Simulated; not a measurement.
# ZrH2 (fluorite): exact exchange against the cheap answer, part 2 of 4

How far do hybrid functionals move ZrH2 (fluorite) from its cheap description, and at what price? The cell was built by placing the elements on the sites of a structure type; the runs don't test whether it is the stable form.

DFT at several levels, plane waves, PAW. Earlier steps stand in the parts before.

### 3 HSE06 form (fraction 0.5)

input.yaml reads:

```yaml
crystal:
  lattice:
    - [0.0, 2.4044520248, 2.4044520248]
    - [2.4044520248, 0.0, 2.4044520248]
    - [2.4044520248, 2.4044520248, 0.0]
  atoms:
    - { symbol: Zr, position: [0.0, 0.0, 0.0] }
    - { symbol: H, position: [0.25, 0.25, 0.25] }
    - { symbol: H, position: [0.75, 0.75, 0.75] }
basis:
  ecutwfc: 420
  ecutrho_ratio: 4
kpoints:
  mp_grid: { grid: [6, 6, 6] }
hamiltonian:
  xc: { preset: hse06, exx: { coeff: 0.5, omega: 0.20787 } }
scf:
  occupations: { method: gaussian, width: 0.05 }
  n_extra_bands: 10
output:
  forces: true
  stress: true
  eigenvalues: true
  populations: true
  dos: { projected: true, de: 0.02 }
  write_density: true
  write_potential: true
  elf: true
  volumetric_format: npy
```

Started as:

```bash
$ dft run input.yaml --threads 4 --pin off --max-ram 6144MiB --backend cpu --events-out ev --progress --plain --runs-dir out
```

Standard output:

```text
Warning: output.stress: scf.convergence.dr2_threshold = 1e-7 eV (the SCF's general default) is looser than the 3e-10 eV advised for a printed stress (1e-10 eV for each atom of the cell: 3). What an SCF threshold leaves in a stress goes as its square root, and in the free energy as the threshold itself, and one threshold admits the most on a small cell: of the crystals measured, under no hybrid functional and no lock of the moments, on runs that ended without the residual-converged pass, on stresses that held no estimate of that error, the worst erred by over 100 MPa in a component at 1e-7 eV an atom and by under 5 at 1e-10. Set scf.convergence.dr2_threshold to 3e-10 eV or tighter. The threshold is an SCF's pass mark: one that does not reach it within its budget of iterations ends unconverged, or closes short of it on a stop that the run arms, and scf.convergence.dr2_threshold's page says what that costs each kind of run
Warning: output.stress: scf.exx.energy_threshold = 1e-6 eV is looser than the 3e-8 eV advised for a stress under a hybrid functional (1e-8 eV for each atom of the cell: 3). Every SCF of the exchange loop can meet its threshold on dr2 while the loop round them stops early: no threshold on dr2 bounds what that leaves in the stress. Set scf.exx.energy_threshold to 3e-8 eV or tighter. The threshold is the loop's pass mark: a loop that does not reach it within its budget of cycles ends unconverged, and scf.exx.energy_threshold's page has the law
Warning: RAYON_NUM_THREADS=4 ignored (pool sized by the plan → 4); use --threads N
scf.n_extra_bands = 10 over 7 filled bands (N_el = 14.0): the run solves 17 bands
Engine: dft, x86_64-unknown-linux-gnu
Pseudopotentials: kind: paw
Pseudopotential: Zr, paw, valence charge 12, recommended cutoff 420 eV (normal), Zr.paw
Pseudopotential: H, paw, valence charge 1, recommended cutoff 420 eV (normal), H.paw
Functional definition: unnamed
  parameter a_1 = 0.5
  parameter omega_1 = 0.20787/angstrom
  exchange = pbe_x + (-a_1)*pbe_x_sr(omega_1) + a_1*exact_x_sr(omega_1)
  correlation = pbe_c
Crystal: 3 atoms, lattice volume = 27.802 Å³
Basis set: ecut = 420 eV, 537 PW (Γ), exchange–correlation on 48×48×48 points (8 copies of the dense FFT grid, shifted against one another)
Bands: 17, of which v1, the nominal top of the filled ones, is band 7 counted from 1 (6 counted from 0)
Symmetry: 48 space group operations
Space group: Fm-3m (ITA 225), of the structure as read, at distance tolerance 3.0e-5 Å
k-points: 16 of 216
Non-local potential: Zr, projectors of the file, l = 0: 3, l = 1: 2, l = 2: 2, l = 3: 2
Non-local potential: H, projectors of the file, l = 0: 2, l = 1: 1
PAW form: soft (Blöchl's): semilocal exchange-correlation on the pseudo side does not see the compensation charge
PAW frozen core: Zr, regenerated for the run's functional, and the local potential with it (the file was generated under x = pbe(κ = 0.804, μ = 0.2195149727645171), c = pbe(β = 0.06672455060314922))
PAW one-centre angular grid: Zr, 590 points (default); XC on 64 Gauss nodes
PAW one-centre angular grid: H, 110 points (default); XC on 64 Gauss nodes
Initial density: superposition of atomic densities (neutral atoms: chi_scale 0, normalization atom), corrected by the library's trained network
Initial wavefunctions: pseudopotential atomic-orbital guess
Functional: x = pbe(κ = 0.804, μ = 0.2195149727645171), c = pbe(β = 0.06672455060314922), warm-up for x = pbe(κ = 0.804, μ = 0.2195149727645171) + 0.5 (exact − pbe) at short range (hse, ω = 0.20787 Å⁻¹), c = pbe(β = 0.06672455060314922)
SCF iter   1: F=—  HF=-4217.287693 eV  |F-HF|=—  |Δ(HF+E_count)|=         —  Δρ=3.41e-3  dr2=2.85e-3  ethr=1.77e-3  ⟨swp⟩=8.5  Hψ=1269  notcnv=0
preconditioner: auto → none  [metal: Δε(μ)=0.016 eV  Ē_g=13.627 eV  σ=0.050 eV  W_gap=0.18  n_scr=8 (ndim 8)  ℏωp=17.3 eV  f_vac=0.000  D(μ)=3.26/eV (n_scr^D=58)  sad-step TF]
SCF iter   2: F=—  HF=-4217.287798 eV  |F-HF|=—  |Δ(HF+E_count)|=   1.05e-4  Δρ=2.00e-3  dr2=1.12e-3  ethr=2.03e-5  ⟨swp⟩=2.8  Hψ=479  notcnv=0  defer=6
iter 3 solved again at ethr=6.30e-8 eV; its pass at ethr=7.98e-6 eV (dr2=8.82e-6 eV) is discarded
SCF iter   3: F=—  HF=-4217.287731 eV  |F-HF|=—  |Δ(HF+E_count)|=   6.78e-5  Δρ=2.50e-4  dr2=9.92e-6  ethr=6.30e-8  ⟨swp⟩=3.1  Hψ=918  notcnv=0
SCF iter   4: F=—  HF=-4217.287733 eV  |F-HF|=—  |Δ(HF+E_count)|=   2.39e-6  Δρ=6.58e-5  dr2=1.59e-6  ethr=6.30e-8  ⟨swp⟩=2.4  Hψ=397  notcnv=0
SCF iter   5: F=—  HF=-4217.287732 eV  |F-HF|=—  |Δ(HF+E_count)|=   6.43e-7  Δρ=1.47e-5  dr2=2.68e-8  ethr=1.13e-8  ⟨swp⟩=2.6  Hψ=403  notcnv=0
SCF iter   6: F=-4217.287732 eV  HF=-4217.287732 eV  |F-HF|=1.67e-10  |Δ(HF+E_count)|=   4.59e-9  Δρ=1.49e-6  dr2=2.13e-10  ethr=1.91e-10  ⟨swp⟩=3.0  Hψ=481  notcnv=0
SCF 1 converged in 6 iterations: F = -4217.287732 eV  dr2 = 2.13e-10
Initial density: handed on by an earlier stage of this run
Initial wavefunctions: those handed on with the density
Functional: x = pbe(κ = 0.804, μ = 0.2195149727645171) + 0.5 (exact − pbe) at short range (hse, ω = 0.20787 Å⁻¹), c = pbe(β = 0.06672455060314922)
Exchange kernel: α = 0.5000, screened, ω = 0.2079 Å⁻¹, Wigner–Seitz truncation, v(0) = 1044.5942 eV·Å³, q-mesh 6×6×6, nearest image of the exchange supercell L = 20.40 Å, pair-density grid 15×15×15, without the augmentation charges, whose exchange is taken in its separable form by FFT convolution over the k-point mesh (sized by the pseudopotential files, 20×20×20 at the most), smooth part of the exact exchange by density-matrix convolution
Frozen-core exchange: fock
iter 1 solved again at ethr=5.19e-4 eV; its pass at ethr=1.00e-1 eV (dr2=7.27e-2 eV) is discarded
SCF iter   1: F=—  HF=-4222.258323 eV  |F-HF|=—  |Δ(HF+E_count)|=         —  Δρ=1.30e-2  dr2=8.54e-2  ethr=5.19e-4  ⟨swp⟩=3.3  Hψ=1177  notcnv=0
preconditioner: auto → none  [insulator: Δε(μ)=0.100 eV  Ē_g=16.668 eV  σ=0.050 eV  W_gap=0.84  n_scr=8 (ndim 8)  ℏωp=17.3 eV  f_vac=0.000  D(μ)=1.24/eV (n_scr^D=14)]
SCF iter   2: F=—  HF=-4222.248461 eV  |F-HF|=—  |Δ(HF+E_count)|=   9.86e-3  Δρ=4.13e-3  dr2=6.69e-3  ethr=5.19e-4  ⟨swp⟩=3.0  Hψ=613  notcnv=0
SCF iter   3: F=—  HF=-4222.247993 eV  |F-HF|=—  |Δ(HF+E_count)|=   4.69e-4  Δρ=1.71e-3  dr2=4.90e-4  ethr=3.53e-5  ⟨swp⟩=3.0  Hψ=562  notcnv=0
SCF iter   4: F=-4222.248157 eV  HF=-4222.248159 eV  |F-HF|=1.86e-6  |Δ(HF+E_count)|=   1.66e-4  Δρ=2.08e-4  dr2=1.05e-5  ethr=2.17e-6  ⟨swp⟩=3.0  Hψ=438  notcnv=0
SCF 2 stopped early in 4 iterations: F = -4222.248157 eV  dr2 = 1.05e-5
hybrid outer 1: dexx = +3.246e-2 eV, tail = 6.88e-5 eV
Exchange kernel: α = 0.5000, screened, ω = 0.2079 Å⁻¹, Wigner–Seitz truncation, v(0) = 1044.5942 eV·Å³, q-mesh 6×6×6, nearest image of the exchange supercell L = 20.40 Å, pair-density grid 15×15×15, without the augmentation charges, whose exchange is taken in its separable form by FFT convolution over the k-point mesh (sized by the pseudopotential files, 20×20×20 at the most), smooth part of the exact exchange by density-matrix convolution
Frozen-core exchange: fock
SCF iter   1: F=—  HF=-4222.247988 eV  |F-HF|=—  |Δ(HF+E_count)|=         —  Δρ=1.54e-4  dr2=2.94e-6  ethr=2.46e-6  ⟨swp⟩=3.9  Hψ=703  notcnv=0
preconditioner: auto → none  [insulator: Δε(μ)=0.232 eV  Ē_g=16.621 eV  σ=0.050 eV  W_gap=1.00  n_scr=8 (ndim 8)  ℏωp=17.3 eV  f_vac=0.000  D(μ)=0.02/eV (n_scr^D=0)]
SCF iter   2: F=—  HF=-4222.247989 eV  |F-HF|=—  |Δ(HF+E_count)|=   9.90e-7  Δρ=8.54e-5  dr2=6.82e-7  ethr=1.78e-8  ⟨swp⟩=3.0  Hψ=444  notcnv=0
SCF iter   3: F=—  HF=-4222.247988 eV  |F-HF|=—  |Δ(HF+E_count)|=   2.10e-7  Δρ=1.03e-5  dr2=1.85e-8  ethr=4.67e-9  ⟨swp⟩=2.6  Hψ=406  notcnv=0
SCF iter   4: F=-4222.247988 eV  HF=-4222.247988 eV  |F-HF|=1.12e-9  |Δ(HF+E_count)|=   1.11e-8  Δρ=3.13e-6  dr2=1.87e-9  ethr=7.45e-11  ⟨swp⟩=3.8  Hψ=705  notcnv=0  defer=1
SCF 3 converged in 4 iterations: F = -4222.247988 eV  dr2 = 1.87e-9
  Residual-converged pass: ⟨swp⟩=2.2  Hψ=389  notcnv=0  max |occ|·‖R‖ = 2.2e-6 eV (tolerance 2.4e-6 eV)  dr2=1.86e-9  dr2_onsite=8.45e-11  max |Δocc| = 9.1e-15
hybrid outer 2: dexx = +2.990e-6 eV, tail = 8.48e-8 eV, Δε = 4.93e-3 eV (about 1.90e-4 eV left of the loop's levels)
Exchange kernel: α = 0.5000, screened, ω = 0.2079 Å⁻¹, Wigner–Seitz truncation, v(0) = 1044.5942 eV·Å³, q-mesh 6×6×6, nearest image of the exchange supercell L = 20.40 Å, pair-density grid 15×15×15, without the augmentation charges, whose exchange is taken in its separable form by FFT convolution over the k-point mesh (sized by the pseudopotential files, 20×20×20 at the most), smooth part of the exact exchange by density-matrix convolution
Frozen-core exchange: fock
SCF iter   1: F=—  HF=-4222.247989 eV  |F-HF|=—  |Δ(HF+E_count)|=         —  Δρ=9.77e-6  dr2=6.77e-9  ethr=3.03e-9  ⟨swp⟩=4.4  Hψ=662  notcnv=0
SCF iter   2: F=-4222.247989 eV  HF=-4222.247989 eV  |F-HF|=9.58e-10  |Δ(HF+E_count)|=  7.13e-10  Δρ=5.25e-6  dr2=1.77e-9  ethr=4.63e-11  ⟨swp⟩=3.2  Hψ=457  notcnv=0  defer=1
SCF 4 converged in 2 iterations: F = -4222.247989 eV  dr2 = 1.77e-9
  Residual-converged pass: ⟨swp⟩=2.2  Hψ=391  notcnv=0  max |occ|·‖R‖ = 2.4e-6 eV (tolerance 2.4e-6 eV)  dr2=1.80e-9  dr2_onsite=7.01e-11  max |Δocc| = 9.1e-14
hybrid outer 3: dexx = +5.643e-9 eV, tail = 3.92e-9 eV, Δε = 1.61e-4 eV (about 3.23e-5 eV left of the loop's levels), ΔF = 7.23e-19 eV/Å (tail 4.77e-19)
hybrid SCF converged: 3 outer / 10 inner (+6 warm-up), last move |dexx| = 5.64e-9 eV, tail = 3.92e-9 eV
Stability not checked: this state was not tested for a lower state beside it, because the functional holds exact exchange (a hybrid, or Hartree-Fock), whose exchange loop this test does not read (fock_operator; see scf.lower_state_search)
Free energy (F): -4222.247989 eV
Frozen-core exchange: fock
Harris-Foulkes:  -4222.247989 eV  (|F-HF|=9.58e-10)
Internal energy: -4222.247970 eV  (E = F + TS)
E sigma→0 (E₀):  -4222.247980 eV
Entropy (-TS):   -0.000019 eV (-0.006 meV/atom)
Fermi energy:    13.399156 eV
--- Per-component energies (eV) ---
  E_band       = -160.373289
  E_kinetic    = 360.834504
  E_local      = -659.516268  (includes V_loc(G=0)·N_el)
  E_nonlocal   = 79.402005
  E_hartree    = 200.802533
  E_xc         = -110.140769
  E_vxc        = -128.600290  (∫ρ·V_xc dr)
  E_exx        = -70.075137  (= α·E_x^exact, valence–valence)
  E_paw        = -2959.667072  (= ΣΔE_a)
  E_vpaw       = -73.945286  (= ΣTr[D̂ρ^β])
  E_aug_tail   = -0.002623  (compensation charges beyond the density's cutoff)
  E_ewald      = -1063.095108
  E_core_change = -0.790034  (= ΣΔE_core)
  E_smearing   = -0.000019  (= −TS)
  E_closure    = 0.000000  (closes the sum)
  Σ components = -4222.247989   (vs F -4222.247989, Δ=-9.09e-13)
--- Forces (eV/Å), atoms counted from 1 ---
  atom   1  Zr    -0.00000000    -0.00000000     0.00000000
  atom   2  H     -0.00000000    -0.00000000    -0.00000000
  atom   3  H     -0.00000000    -0.00000000    -0.00000000
  max |Σ_I F_I| component: 6.51e-19 eV/Å
--- Stress (GPa, compression-positive) ---
       -5.241519       0.000000       0.000000
        0.000000      -5.241519      -0.000000
       -0.000000      -0.000000      -5.241519
  P = ⅓ Tr σ = -5.2415 GPa (-52.415 kbar)
--- Band table (eV; the first three rows and the last of 16) ---
  k-point 0: bands = ["-43.8194", "-18.7390", "-18.7390", "-18.7390", "0.2807", "10.4645", "13.2004", "13.2004", "13.2004", "16.1631", "16.1631", "25.2256", "26.4678", "26.4678", "26.4678", "36.1781", "36.1781"]
  k-point 1: bands = ["-43.7935", "-18.9685", "-18.7615", "-18.7615", "1.0779", "8.1023", "13.5153", "13.5153", "15.8375", "15.8375", "16.3350", "22.4127", "28.0471", "28.0471", "28.4866", "32.6140", "32.6140"]
  k-point 2: bands = ["-43.7412", "-19.4062", "-18.8051", "-18.8051", "2.6396", "6.4127", "13.2830", "13.2830", "16.7288", "16.7288", "18.2179", "22.2676", "24.7874", "28.0580", "28.0580", "31.5497", "31.5497"]
  k-point 15: bands = ["-43.6808", "-19.4404", "-19.1432", "-19.0116", "4.7413", "5.7467", "9.2321", "15.3682", "18.2913", "18.9051", "20.0659", "20.7538", "24.0607", "25.8060", "29.0273", "30.8086", "34.0424"]
--- Löwdin populations: 3 sites ---
  site symbol       q [e]
     0     Zr     11.4958
     1      H      1.2088
     2      H      1.2088
  spilling = 0.006191 (of n_electrons = 14.000000)
```

Wall time 6.7 s (4 threads of Intel Xeon Platinum 8488C (Sapphire Rapids), shared host); peak memory 0.94 GiB.

Read off: volume 9.267 Å³/atom, pressure -5.24 GPa, metallic.

The density of states, summed over windows 1 eV wide (Fermi level at zero):

| from | to | total | Zr 4d | H 1s |
| --- | --- | --- | --- | --- |
| -7 | -6 | 0.20 | 0.08 | 0.11 |
| -6 | -5 | 0.07 | 0.03 | 0.04 |
| -5 | -4 | 0.10 | 0.08 | 0.02 |
| -4 | -3 | 0.51 | 0.47 | 0.01 |
| -3 | -2 | 0.52 | 0.47 | 0.01 |
| -2 | -1 | 0.47 | 0.43 | 0.01 |
| -1 | 0 | 0.36 | 0.34 | 0.00 |
| 0 | 1 | 1.00 | 0.97 | 0.00 |
| 1 | 2 | 0.98 | 0.89 | 0.02 |
| 2 | 3 | 0.83 | 0.76 | 0.01 |
| 3 | 4 | 1.23 | 1.09 | 0.06 |
| 4 | 5 | 1.47 | 1.24 | 0.09 |
| 5 | 6 | 0.90 | 0.57 | 0.14 |

Below -7 eV the file holds 3.1 more states, down to its end at -10 eV.

The projection uses the shells of the potentials' files: it has no valence p orbitals on Zr, so such weight is missing from the shares.

The maps below are laid out on this run's own conventional cell (a, b, c = 4.809, 4.809, 4.809 Å).

Density in a lattice plane of the grid's cell (edges 4.81 and 4.81 Å, at 0.250 of the third edge), which holds H.

Ten even steps from '0' (0.17 e/Å³) to '9' (1.54 e/Å³):
```
000000000000000000000000
000000100000000000100000
000012221000000012221000
000135653100000135653100
000137973100000137973100
000135653100000135653100
000012221000000012221000
000000100000000000100000
000000000000000000000000
000000000000000000000000
000000000000000000000000
000000100000000000100000
000012221000000012221000
000135653100000135653100
000137973100000137973100
000135653100000135653100
000012221000000012221000
000000100000000000100000
000000000000000000000000
000000000000000000000000
```
Columns run along the first of these edges and rows up along the second, over one cell in 24 and 20 even steps from the bottom left corner. Atoms in the plane (fractional): H at (0.25, 0.25), H at (0.75, 0.75), H at (0.25, 0.75), H at (0.75, 0.25).

ELF in the same plane.

Values, 12 rows by 12 columns:
```
0.14 0.15 0.33 0.52 0.33 0.15 0.14 0.15 0.33 0.52 0.33 0.15
0.14 0.33 0.85 0.97 0.85 0.33 0.14 0.33 0.85 0.97 0.85 0.33
0.18 0.52 0.97 1.00 0.97 0.52 0.18 0.52 0.97 1.00 0.97 0.52
0.14 0.33 0.85 0.97 0.85 0.33 0.14 0.33 0.85 0.97 0.85 0.33
0.14 0.15 0.33 0.52 0.33 0.15 0.14 0.15 0.33 0.52 0.33 0.15
0.20 0.14 0.14 0.18 0.14 0.14 0.20 0.14 0.14 0.18 0.14 0.14
0.14 0.15 0.33 0.52 0.33 0.15 0.14 0.15 0.33 0.52 0.33 0.15
0.14 0.33 0.85 0.97 0.85 0.33 0.14 0.33 0.85 0.97 0.85 0.33
0.18 0.52 0.97 1.00 0.97 0.52 0.18 0.52 0.97 1.00 0.97 0.52
0.14 0.33 0.85 0.97 0.85 0.33 0.14 0.33 0.85 0.97 0.85 0.33
0.14 0.15 0.33 0.52 0.33 0.15 0.14 0.15 0.33 0.52 0.33 0.15
0.20 0.14 0.14 0.18 0.14 0.14 0.20 0.14 0.14 0.18 0.14 0.14
```
Columns run along the first of these edges and rows up along the second, over one cell in 12 and 12 even steps from the bottom left corner. Atoms in the plane (fractional): H at (0.25, 0.25), H at (0.75, 0.75), H at (0.25, 0.75), H at (0.75, 0.25).

Both are smooth fields of the valence electrons: close to the nuclei they are not physical.

The highest ELF values outside the cores: 1.00 at H; 0.47 between the atoms, 2.1 Å from H.

ELF in the plane through atom 1 (Zr) and two of its nearest H neighbours, 7.2 Å on a side, that atom in the middle and its first bond to the right.

Values, 10 rows by 13 columns:
```
0.98 0.84 0.32 0.39 0.43 0.33 0.67 0.98 0.77 0.27 0.77 0.65 0.49
0.12 0.52 0.54 0.16 0.45 0.54 0.23 0.29 0.36 0.20 0.16 0.15 0.30
0.58 0.33 0.60 0.34 0.84 1.00 0.79 0.37 0.45 0.43 0.42 0.94 1.00
0.23 0.72 0.54 0.12 0.36 0.34 0.14 0.15 0.29 0.35 0.23 0.39 0.67
0.33 0.33 0.89 0.92 0.18 0.74 0.66 0.75 0.18 0.94 0.91 0.39 0.36
0.36 0.39 0.91 0.94 0.18 0.75 0.66 0.74 0.18 0.92 0.89 0.33 0.33
0.67 0.39 0.23 0.35 0.29 0.15 0.14 0.34 0.36 0.12 0.54 0.72 0.23
1.00 0.94 0.42 0.43 0.45 0.37 0.79 1.00 0.84 0.34 0.60 0.33 0.58
0.30 0.15 0.16 0.20 0.36 0.29 0.23 0.54 0.45 0.16 0.54 0.52 0.12
0.49 0.65 0.77 0.27 0.77 0.98 0.67 0.33 0.43 0.39 0.32 0.84 0.98
```
Atoms in the plane (Å from the middle): H (2.1, 0.0), H (3.5, 2.0), H (-0.7, 2.0), Zr (2.8, -2.0), H (0.7, -2.0), H (-3.5, -2.0), Zr (0.0, 0.0), H (-2.1, 0.0), Zr (-2.8, 2.0).

[end of part 2 of 4]
